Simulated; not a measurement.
# RbSi8: a trial structure relaxed, part 2 of 2

Aim: relax a trial structure of RbSi8 and see where it ends.

DFT PBE, scalar-relativistic, plane waves, PAW. Earlier steps stand in the parts before.

## (4) Final relaxation

The end of the coarse run is made exact in the group found at a tolerance of 0.06 Å and reduced to its primitive cell.

input.yaml

```yaml
crystal:
  lattice:
    - [3.1920809301, -4.6096324516, 0.0]
    - [3.1920809301, 4.6096324516, 0.0]
    - [0.0, 0.0, 6.4027890314]
  atoms:
    - { symbol: Rb, position: [0.5, 0.5, 0.5] }
    - { symbol: Si, position: [0.5, 0.0, 0.7596831413] }
    - { symbol: Si, position: [0.0, 0.5, 0.2403168587] }
    - { symbol: Si, position: [0.0, 0.5, 0.7596831413] }
    - { symbol: Si, position: [0.5, 0.0, 0.2403168587] }
    - { symbol: Si, position: [0.6325299997, 0.3674700003, 0.0] }
    - { symbol: Si, position: [0.3674700003, 0.6325299997, 0.0] }
    - { symbol: Si, position: [0.1331111689, 0.8668888311, 0.5] }
    - { symbol: Si, position: [0.8668888311, 0.1331111689, 0.5] }
basis:
  ecutwfc: 420
kpoints:
  mp_grid: { grid: [8, 8, 6] }
hamiltonian:
  xc: pbe
scf:
  occupations: { method: gaussian, width: 0.1 }
output:
  forces: true
  stress: true
  eigenvalues: true
relax:
  adjacent_minimum: "off"
  f_tol: 0.01
  max_steps: 80
  cell: { stress_tol: 0.05 }
```

Run with:

```
> dft run input.yaml --threads 1 --pin off --max-ram 2560MiB --backend cpu --events-out ev --progress --plain --runs-dir out
```

Log:

```text
Warning: RAYON_NUM_THREADS=1 ignored (pool sized by the plan → 1); use --threads N
Engine: dft, aarch64-unknown-linux-gnu
Pseudopotentials: kind: paw
Pseudopotential: Rb, paw, valence charge 9, recommended cutoff 420 eV (normal), Rb.paw
Pseudopotential: Si, paw, valence charge 4, recommended cutoff 420 eV (normal), Si.paw
Functional definition: PBE
  parameter kappa = 0.804
  parameter beta = 0.06672455060314922
  exchange = pbe_x(kappa = kappa, mu = beta*pi^2/3)
  correlation = pbe_c(beta = beta)
Crystal: 9 atoms, lattice volume = 188.425 Å³
Basis set: ecut = 420 eV, 3701 PW (Γ), exchange–correlation on 80×80×90 points (8 copies of the dense FFT grid, shifted against one another)
Bands: 30, of which v1, the nominal top of the filled ones, is band 21 counted from 1 (20 counted from 0)
Symmetry: 8 space group operations
Space group: Cmmm (ITA 65), of the structure as read, at distance tolerance 5.7e-5 Å
k-points: 84 of 384
Non-local potential: Rb, projectors of the file, l = 0: 3, l = 1: 2, l = 2: 2
Non-local potential: Si, projectors of the file, l = 0: 2, l = 1: 2, l = 2: 2
PAW form: soft (Blöchl's): semilocal exchange-correlation on the pseudo side does not see the compensation charge
PAW one-centre angular grid: Rb, 110 points (default); XC on 64 Gauss nodes
PAW one-centre angular grid: Si, 110 points (default); XC on 64 Gauss nodes
Initial density: superposition of atomic densities (neutral atoms: chi_scale 0, normalization atom), corrected by the library's trained network
Initial wavefunctions: pseudopotential atomic-orbital guess
Functional: x = pbe(κ = 0.804, μ = 0.2195149727645171), c = pbe(β = 0.06672455060314922)
SCF iter   1: F=—  HF=-8351.030762 eV  |F-HF|=—  |Δ(HF+E_count)|=         —  Δρ=2.47e-3  dr2=1.36e-2  ethr=1.77e-3  ⟨swp⟩=8.3  Hψ=14571  notcnv=0  defer=3
preconditioner: auto → LDOS  [metal: Δε(μ)=0.009 eV  Ē_g=8.349 eV  σ=0.100 eV  W_gap=0.05  n_scr=24 (ndim 8)  ℏωp=16.9 eV  f_vac=0.017  D(μ)=3.40/eV (n_scr^D=20)  β→1.0]
SCF iter   2: F=—  HF=-8351.029879 eV  |F-HF|=—  |Δ(HF+E_count)|=   8.83e-4  Δρ=6.08e-4  dr2=8.58e-4  ethr=3.31e-5  ⟨swp⟩=2.6  Hψ=5156  notcnv=0  defer=18
SCF iter   3: F=—  HF=-8351.029891 eV  |F-HF|=—  |Δ(HF+E_count)|=   1.22e-5  Δρ=1.84e-4  dr2=1.52e-4  ethr=2.09e-6  ⟨swp⟩=2.0  Hψ=3997  notcnv=0  defer=18
SCF iter   4: F=—  HF=-8351.029873 eV  |F-HF|=—  |Δ(HF+E_count)|=   1.77e-5  Δρ=5.46e-5  dr2=7.16e-6  ethr=3.70e-7  ⟨swp⟩=2.0  Hψ=3341  notcnv=0  defer=18
SCF iter   5: F=—  HF=-8351.029932 eV  |F-HF|=—  |Δ(HF+E_count)|=   5.89e-5  Δρ=1.46e-5  dr2=4.89e-7  ethr=1.75e-8  ⟨swp⟩=2.0  Hψ=3852  notcnv=0  defer=18
SCF iter   6: F=-8351.029932 eV  HF=-8351.029932 eV  |F-HF|=9.28e-9  |Δ(HF+E_count)|=   3.73e-7  Δρ=3.24e-6  dr2=2.71e-8  ethr=2.44e-10  ⟨swp⟩=10.8  Hψ=13968  notcnv=0
SCF 1 converged in 6 iterations: F = -8351.029932 eV  dr2 = 2.71e-8
relax step   1: F+E_penalty+E_count = -8351.02993234 eV  Δ(F+E_penalty+E_count) = +0.000e0 eV  max|allowed force component| = 4.619e-2 eV/Å  Δτ_max = 0.0000 Å  P = -0.011 GPa  Ω = 188.425 Å³  (6 SCF iters, dr2 threshold 1.00e-7 eV, accepted)
Crystal: 9 atoms, lattice volume = 188.388 Å³
Initial density: handed on by an earlier stage of this run
Initial wavefunctions: those handed on with the density
iter 1 solved again at ethr=1.45e-6 eV; its pass at ethr=3.10e-3 eV (dr2=5.93e-4 eV) is discarded
SCF iter   1: F=—  HF=-8351.032006 eV  |F-HF|=—  |Δ(HF+E_count)|=         —  Δρ=4.87e-4  dr2=5.65e-4  ethr=1.45e-6  ⟨swp⟩=3.2  Hψ=15888  notcnv=0
preconditioner: auto → LDOS  [metal: Δε(μ)=0.011 eV  Ē_g=8.347 eV  σ=0.100 eV  W_gap=0.06  n_scr=24 (ndim 8)  ℏωp=16.9 eV  f_vac=0.017  D(μ)=3.19/eV (n_scr^D=20)  β→1.0]
SCF iter   2: F=—  HF=-8351.031926 eV  |F-HF|=—  |Δ(HF+E_count)|=   8.01e-5  Δρ=1.30e-4  dr2=6.72e-5  ethr=1.38e-6  ⟨swp⟩=2.6  Hψ=4086  notcnv=0
SCF iter   3: F=—  HF=-8351.031976 eV  |F-HF|=—  |Δ(HF+E_count)|=   5.01e-5  Δρ=4.38e-5  dr2=1.13e-5  ethr=1.64e-7  ⟨swp⟩=2.1  Hψ=3754  notcnv=0
SCF iter   4: F=-8351.031973 eV  HF=-8351.031973 eV  |F-HF|=3.54e-8  |Δ(HF+E_count)|=   2.75e-6  Δρ=8.54e-6  dr2=2.13e-7  ethr=8.17e-10  ⟨swp⟩=6.2  Hψ=13736  notcnv=0
SCF 2 converged in 4 iterations: F = -8351.031973 eV  dr2 = 2.13e-7
relax step   2: F+E_penalty+E_count = -8351.03197338 eV  Δ(F+E_penalty+E_count) = -2.041e-3 eV  max|allowed force component| = 2.406e-2 eV/Å  Δτ_max = 0.0038 Å  P = -0.002 GPa  Ω = 188.388 Å³  energy of the carried Pulay correction = +3.829e-6 eV  (4 SCF iters, dr2 threshold 3.35e-7 eV, accepted)
Crystal: 9 atoms, lattice volume = 188.389 Å³
Basis set: ecut = 420 eV, 3709 PW (Γ), exchange–correlation on 80×80×90 points (8 copies of the dense FFT grid, shifted against one another)
iter 1 solved again at ethr=6.68e-8 eV; its pass at ethr=3.10e-3 eV (dr2=2.74e-5 eV) is discarded
SCF iter   1: F=—  HF=-8351.032160 eV  |F-HF|=—  |Δ(HF+E_count)|=         —  Δρ=1.12e-4  dr2=2.65e-5  ethr=6.68e-8  ⟨swp⟩=3.0  Hψ=15499  notcnv=0
preconditioner: auto → LDOS  [metal: Δε(μ)=0.018 eV  Ē_g=8.344 eV  σ=0.100 eV  W_gap=0.10  n_scr=24 (ndim 8)  ℏωp=16.9 eV  f_vac=0.017  D(μ)=3.22/eV (n_scr^D=20)  β→1.0]
SCF iter   2: F=—  HF=-8351.032193 eV  |F-HF|=—  |Δ(HF+E_count)|=   3.36e-5  Δρ=3.28e-5  dr2=4.49e-6  ethr=6.47e-8  ⟨swp⟩=2.1  Hψ=3763  notcnv=0
SCF iter   3: F=—  HF=-8351.032192 eV  |F-HF|=—  |Δ(HF+E_count)|=   1.11e-6  Δρ=1.16e-5  dr2=6.52e-7  ethr=1.09e-8  ⟨swp⟩=2.0  Hψ=3719  notcnv=0
SCF iter   4: F=-8351.032192 eV  HF=-8351.032192 eV  |F-HF|=9.02e-10  |Δ(HF+E_count)|=   1.49e-7  Δρ=2.40e-6  dr2=1.39e-8  ethr=8.82e-11  ⟨swp⟩=4.9  Hψ=11762  notcnv=0
SCF 3 converged in 4 iterations: F = -8351.032192 eV  dr2 = 1.39e-8
relax step   3: F+E_penalty+E_count = -8351.03219202 eV  Δ(F+E_penalty+E_count) = -2.186e-4 eV  max|allowed force component| = 1.229e-2 eV/Å  Δτ_max = 0.0017 Å  P = -0.004 GPa  Ω = 188.389 Å³  energy of the carried Pulay correction = +3.633e-6 eV  (4 SCF iters, dr2 threshold 3.62e-8 eV, accepted)
Crystal: 9 atoms, lattice volume = 188.375 Å³
iter 1 solved again at ethr=5.68e-9 eV; its pass at ethr=3.10e-3 eV (dr2=2.33e-6 eV) is discarded
SCF iter   1: F=—  HF=-8351.032168 eV  |F-HF|=—  |Δ(HF+E_count)|=         —  Δρ=2.78e-5  dr2=2.68e-6  ethr=5.68e-9  ⟨swp⟩=2.6  Hψ=13917  notcnv=0
preconditioner: auto → LDOS  [metal: Δε(μ)=0.018 eV  Ē_g=8.345 eV  σ=0.100 eV  W_gap=0.10  n_scr=24 (ndim 8)  ℏωp=16.9 eV  f_vac=0.017  D(μ)=3.22/eV (n_scr^D=20)  β→1.0]
SCF iter   2: F=—  HF=-8351.032205 eV  |F-HF|=—  |Δ(HF+E_count)|=   3.73e-5  Δρ=1.66e-5  dr2=1.37e-6  ethr=5.68e-9  ⟨swp⟩=2.1  Hψ=3844  notcnv=0
SCF iter   3: F=—  HF=-8351.032205 eV  |F-HF|=—  |Δ(HF+E_count)|=   3.94e-7  Δρ=2.86e-6  dr2=2.71e-8  ethr=3.35e-9  ⟨swp⟩=2.0  Hψ=3574  notcnv=0
SCF iter   4: F=-8351.032205 eV  HF=-8351.032205 eV  |F-HF|=7.06e-10  |Δ(HF+E_count)|=   3.93e-9  Δρ=6.26e-7  dr2=1.61e-9  ethr=2.30e-11  ⟨swp⟩=5.0  Hψ=8640  notcnv=0
SCF 4 converged in 4 iterations: F = -8351.032205 eV  dr2 = 1.61e-9
relax step   4: F+E_penalty+E_count = -8351.03220453 eV  Δ(F+E_penalty+E_count) = -1.250e-5 eV  max|allowed force component| = 6.715e-4 eV/Å  Δτ_max = 0.0007 Å  P = -0.001 GPa  Ω = 188.375 Å³  energy of the carried Pulay correction = +5.110e-6 eV  (4 SCF iters, dr2 threshold 9.44e-9 eV, accepted)
Initial wavefunctions: pseudopotential atomic-orbital guess (no wavefunctions were taken with the density)
iter 1 solved again at ethr=1.94e-7 eV; its pass at ethr=3.10e-3 eV (dr2=7.97e-5 eV) is discarded
SCF iter   1: F=—  HF=-8351.032148 eV  |F-HF|=—  |Δ(HF+E_count)|=         —  Δρ=4.07e-6  dr2=7.31e-9  ethr=1.94e-7  ⟨swp⟩=4.0  Hψ=21935  notcnv=0
eigensolver tolerance schedule: the retry pair's looser diagonalisation over-reported the residual by 10899.27 of it (diagonalisation noise at 2.16 of the residual, at the tolerance the schedule requests for it); recorded, not acted on — ethr = c·dr2/N_el stays at c = 1.0e-1
SCF iter   2: F=—  HF=-8351.032208 eV  |F-HF|=—  |Δ(HF+E_count)|=   5.99e-5  Δρ=1.47e-6  dr2=6.05e-9  ethr=1.78e-11  ⟨swp⟩=4.2  Hψ=6947  notcnv=0
SCF iter   3: F=—  HF=-8351.032208 eV  |F-HF|=—  |Δ(HF+E_count)|=   1.94e-9  Δρ=6.41e-7  dr2=3.42e-10  ethr=1.47e-11  ⟨swp⟩=2.2  Hψ=3179  notcnv=0
SCF iter   4: F=-8351.032208 eV  HF=-8351.032208 eV  |F-HF|=5.46e-12  |Δ(HF+E_count)|=   1.37e-9  Δρ=8.43e-8  dr2=2.57e-11  ethr=1.00e-12  ⟨swp⟩=7.8  Hψ=12335  notcnv=0
SCF 5 converged in 4 iterations: F = -8351.032208 eV  dr2 = 2.57e-11
relax step   5: F+E_penalty+E_count = -8351.03220785 eV  Δ(F+E_penalty+E_count) = -3.326e-6 eV  max|allowed force component| = 6.721e-4 eV/Å  Δτ_max = 0.0000 Å  P = -0.001 GPa  Ω = 188.375 Å³  stress off target by 4.06e-3 GPa  SCF on the basis re-selected at this cell (its energy is not comparable with the rows above)  (4 SCF iters)
basis re-selected at this cell: Δ(F+E_penalty+E_count) = -3.326e-6 eV, ΔP = +0.000 GPa vs the last step (what re-selecting the basis moved, of the pressure what is left beyond the Pulay correction that the steps carried, after the strain that the cell walked since its last selection, with what the two solves' SCF thresholds leave and, on support functions, any second-order correction that the steps lacked; it is no measure of the basis error at this ecutwfc). This SCF's stress stands 4.06e-3 GPa from its target on what of the cell is left free (relax.cell.stress_tol is 5.00e-2 GPa) and its largest allowed force component is 6.72e-4 eV/Å (relax.f_tol is 1.00e-2 eV/Å): within both
SCF converged after 4 iterations
Free energy (F): -8351.032208 eV
Harris-Foulkes:  -8351.032208 eV  (|F-HF|=5.46e-12)
Internal energy: -8351.016087 eV  (E = F + TS)
E sigma→0 (E₀):  -8351.024148 eV
Entropy (-TS):   -0.016121 eV (-1.791 meV/atom)
Fermi energy:    7.002277 eV
--- Per-component energies (eV) ---
  E_band       = -7.302786
  E_kinetic    = 513.026427
  E_local      = -790.106664  (includes V_loc(G=0)·N_el)
  E_nonlocal   = 378.644895
  E_hartree    = 228.340401
  E_xc         = -572.353735
  E_vxc        = -511.237371  (∫ρ·V_xc dr)
  E_paw        = -6717.589870  (= ΣΔE_a)
  E_vpaw       = -54.310900  (= ΣTr[D̂ρ^β])
  E_aug_tail   = 0.000051  (compensation charges beyond the density's cutoff)
  E_ewald      = -1390.977592
  E_smearing   = -0.016121  (= −TS)
  E_closure    = 0.000000  (closes the sum)
  Σ components = -8351.032208   (vs F -8351.032208, Δ=0.00e0)
--- Forces (eV/Å), atoms counted from 1 ---
  atom   1  Rb     0.00000000     0.00000000     0.00000000
  atom   2  Si     0.00000000     0.00000000     0.00067212
  atom   3  Si    -0.00000000     0.00000000    -0.00067212
  atom   4  Si     0.00000000    -0.00000000     0.00067212
  atom   5  Si    -0.00000000    -0.00000000    -0.00067212
  atom   6  Si    -0.00000000     0.00015032     0.00000000
  atom   7  Si    -0.00000000    -0.00015032     0.00000000
  atom   8  Si     0.00000000    -0.00018587     0.00000000
  atom   9  Si     0.00000000     0.00018587     0.00000000
  max |Σ_I F_I| component: 5.55e-17 eV/Å
--- Stress (GPa, compression-positive) ---
        0.003533       0.000000      -0.000000
        0.000000      -0.002182       0.000000
       -0.000000       0.000000      -0.004058
  P = ⅓ Tr σ = -0.0009 GPa (-0.009 kbar)
--- Band table (eV; the first three rows and the last of 84) ---
  k-point 0: bands = ["-20.0829", "-5.1647", "-4.6452", "-4.6280", "-4.4445", "-2.5146", "-1.4437", "-1.2007", "-0.9978", "0.4397", "1.4875", "1.6508", "2.3589", "2.3668", "2.6399", "3.5773", "4.9102", "5.3739", "5.3902", "6.3180", "6.3463", "7.9321", "8.5666", "8.9304", "9.5329", "10.0951", "10.1114", "10.3257", "10.3381", "10.4204"]
  k-point 1: bands = ["-20.0829", "-5.1860", "-4.6388", "-4.5542", "-4.4437", "-2.8275", "-1.3492", "-0.9609", "-0.7939", "0.2484", "0.9179", "1.4526", "2.6271", "2.7589", "3.2673", "3.6000", "4.6348", "4.9556", "5.0924", "6.6452", "6.7539", "8.1933", "8.3660", "8.8499", "9.4264", "9.4919", "9.6418", "10.1474", "10.3720", "10.9764"]
  k-point 2: bands = ["-20.0827", "-5.2251", "-4.6260", "-4.4420", "-4.3582", "-3.3212", "-1.0692", "-0.8599", "-0.0905", "-0.0287", "0.0979", "1.2538", "3.0784", "3.1493", "3.6552", "4.1618", "4.1667", "4.6126", "4.7342", "7.2672", "7.4805", "7.7806", "7.9195", "8.4550", "8.9434", "8.9764", "9.5733", "9.6328", "10.5768", "10.7553"]
  k-point 83: bands = ["-20.0801", "-5.2569", "-4.6960", "-4.5908", "-3.9293", "-2.4903", "-2.2085", "-1.9918", "-1.0287", "-0.1508", "1.6803", "1.7727", "2.6862", "2.6999", "4.8820", "5.0528", "5.3650", "5.5241", "5.6061", "5.9647", "7.5386", "7.8095", "8.0136", "8.5094", "8.6484", "8.8532", "9.2007", "9.7073", "9.9194", "10.5231"]
--- Relaxed structure (4 steps of the walk, 4 accepted, 1 SCFs on fresh bases) ---
  F+E_penalty+E_count = -8351.03220785 eV   max|allowed force component| = 6.721e-4 eV/Å   (the final SCF, on the basis selected at the relaxed cell)
  cell:  # Å, volume = 188.3749 Å³
    - [3.2057466631710745, -4.611211379719811, 1.0444679572861165e-19]
    - [3.2057466631710745, 4.611211379719811, 1.0444679572861839e-19]
    - [2.0950308363112284e-19, 4.678311612553951e-33, 6.371603747764313]
  atoms:
    - { symbol: Rb, position: [0.5, 0.5, 0.5] }
    - { symbol: Si, position: [0.5, -2.4837655290879568e-20, 0.7601151180182519] }
    - { symbol: Si, position: [-7.838520596314111e-21, 0.5, 0.23988488198174804] }
    - { symbol: Si, position: [-2.4837655290878795e-20, 0.5, 0.7601151180182519] }
    - { symbol: Si, position: [0.5, -7.838520596314355e-21, 0.23988488198174804] }
    - { symbol: Si, position: [0.632284175382632, 0.36771582461736824, -1.9560225997682864e-34] }
    - { symbol: Si, position: [0.36771582461736824, 0.632284175382632, 1.8958372890061853e-34] }
    - { symbol: Si, position: [0.13276441386597904, 0.867235586134021, 0.5] }
    - { symbol: Si, position: [0.867235586134021, 0.13276441386597904, 0.5] }
```

Run time: 2.3 min. Hardware: 1 thread of Arm Neoverse V2, shared host; peak memory 0.65 GiB.

The steps of the relaxation:

| step | E - E(step 1) (eV/cell) | largest force component (eV/Å) | pressure (GPa) | volume (Å³) |
| --- | --- | --- | --- | --- |
| 1 | 0.0000 | 0.0462 | -0.01 | 188.43 |
| 2 | -0.0020 | 0.0241 | 0.00 | 188.39 |
| 3 | -0.0023 | 0.0123 | 0.00 | 188.39 |
| 4 | -0.0023 | 0.0007 | 0.00 | 188.37 |
| 5 | -0.0023 | 0.0007 | 0.00 | 188.37 |

Step 1 is the start. Step 5 repeats the geometry before it on a plane-wave basis chosen anew for that cell, so its energy need not be comparable with the rows above.

Lengths and angles in the start's conventional setting:

|  | before | after | change |
| --- | --- | --- | --- |
| a (Å) | 6.384 | 6.411 | +0.4 % |
| b (Å) | 9.219 | 9.222 | 0.0 % |
| c (Å) | 6.403 | 6.372 | -0.5 % |
| volume (Å³/atom) | 20.94 | 20.93 | 0.0 % |
| shortest distance (Å) | 2.444 | 2.440 | -0.2 % |
| space group (0.01 Å) | Cmmm | Cmmm | same |

The run keeps the 8 symmetry operations of the start, so it could not have lowered the symmetry.

## (5) Changing settings: occupations.method tetrahedron_uncorrected, width left out

input.yaml

```yaml
crystal:
  lattice:
    - [3.2057466632, -4.6112113797, 0.0]
    - [3.2057466632, 4.6112113797, 0.0]
    - [0.0, 0.0, 6.3716037478]
  atoms:
    - { symbol: Rb, position: [0.5, 0.5, 0.5] }
    - { symbol: Si, position: [0.5, 0.0, 0.760115118] }
    - { symbol: Si, position: [0.0, 0.5, 0.239884882] }
    - { symbol: Si, position: [0.0, 0.5, 0.760115118] }
    - { symbol: Si, position: [0.5, 0.0, 0.239884882] }
    - { symbol: Si, position: [0.6322841754, 0.3677158246, 0.0] }
    - { symbol: Si, position: [0.3677158246, 0.6322841754, 0.0] }
    - { symbol: Si, position: [0.1327644139, 0.8672355861, 0.5] }
    - { symbol: Si, position: [0.8672355861, 0.1327644139, 0.5] }
basis:
  ecutwfc: 420
kpoints:
  mp_grid: { grid: [8, 8, 6] }
hamiltonian:
  xc: pbe
scf:
  occupations: { method: tetrahedron_uncorrected }
output:
  forces: true
  eigenvalues: true
  stress: true
```

Run with:

```
> dft run input.yaml --threads 1 --pin off --max-ram 2560MiB --backend cpu --events-out ev --progress --plain --runs-dir out
```

Log (excerpt; [...] marks lines left out):

```text
Warning: RAYON_NUM_THREADS=1 ignored (pool sized by the plan → 1); use --threads N
[...]
Pseudopotentials: kind: paw
Pseudopotential: Rb, paw, valence charge 9, recommended cutoff 420 eV (normal), Rb.paw
Pseudopotential: Si, paw, valence charge 4, recommended cutoff 420 eV (normal), Si.paw
Functional definition: PBE
[...]
Crystal: 9 atoms, lattice volume = 188.375 Å³
[...]
  atom   5  Si     0.00000000     0.00000000    -0.01472130
  atom   6  Si     0.00000000    -0.03399046     0.00000000
  atom   7  Si     0.00000000     0.03399046     0.00000000
  atom   8  Si     0.00000000    -0.03618407     0.00000000
[...]
--- Stress (GPa, compression-positive) ---
        0.209785       0.000000       0.000000
        0.000000      -0.303458       0.000000
        0.000000       0.000000       0.118898
  P = ⅓ Tr σ = 0.0084 GPa (0.084 kbar)
--- Band table (eV; the first three rows and the last of 84) ---
[...]
```

Run time: 26 s. Hardware: 1 thread of Arm Neoverse V2, shared host; peak memory 0.6 GiB.

```csv
run,ending,energy change,pressure (GPa),gap (eV),force (eV/Å),cycles,time
step 4,converged,0,0.0,0.00,0.00,-,2.3 min
variant,converged,+11.9 meV/atom (σ→0),0.0,0.00,0.04,7,26 s
```

Changing the smearing moves the energy by +11.9 meV/atom (σ→0 values), and the largest force goes from 0.00 to 0.04 eV/Å.

## (6) Outcome

What follows sums up all 2 parts. Changes of volume or cell count from the first structure of part 1.

```
                              quantity                                                                      value
symmetry at the end (tolerance 0.05 Å)                                                  space group Cmmm (No. 65)
                     conventional cell  a = 6.411 Å, b = 9.222 Å, c = 6.372 Å, α = 90.00°, β = 90.00°, γ = 90.00°
                                volume                                                              20.93 Å³/atom
              energy over the elements                                                              +0.31 eV/atom
                       gap on the mesh                                                               none (metal)
```

The symmetry goes from space group Amm2 (No. 38) to space group Cmmm (No. 65), and the volume per atom grows by 16.2 % from the first guess. The formation energy is positive, so the separate elements lie lower. No finished test with a distortion of lower symmetry is shown, so the end may be a saddle point.
